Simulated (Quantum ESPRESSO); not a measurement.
Crystal: SiTe.

```xyz
2
Lattice="3.7680 0.0000 0.0000 0.0000 3.7680 0.0000 0.0000 0.0000 3.7680" Properties=species:S:1:pos:R:3 pbc="T T T"
Si    0.0000    0.0000    0.0000
Te    1.8840    1.8840    1.8840
```

The cell was built by a generator and needn't be a form met in nature.

```yaml
Program: Quantum ESPRESSO 7.5
Task: phonons
Functional: PBE
Potentials_or_basis: SSSP 1.3 efficiency PBE
Cutoff: 748 eV
Density_cutoff: 5987 eV
k_mesh: 6 × 6 × 6, shifted
Occupations: fermi-dirac, width 0.05 eV
Spin: no spin polarisation
Mixing_beta: 0.5
Most_SCF_iterations: 120
SCF_threshold: 4e-10 Ry
```

**Question.** Where do the zone-centre optical modes lie?

**Answer.** T1u at 153i cm⁻¹ (IR). Imaginary frequencies mark an instability of this cell.

Optical modes at Γ, degenerate ones joined:
| cm⁻¹ | components | symmetry | active in |
| --- | --- | --- | --- |
| 153i | 3 | T1u | IR |

Caveat: the mesh is thin for the phonons of a metal; some modes are imaginary; the cell is more than 3 GPa from zero pressure, which shifts response properties.

Timing: a run of the PBE phonon calculation behind this took 97 s (wall time) on one thread of Arm Neoverse V1. The host was shared with other jobs.
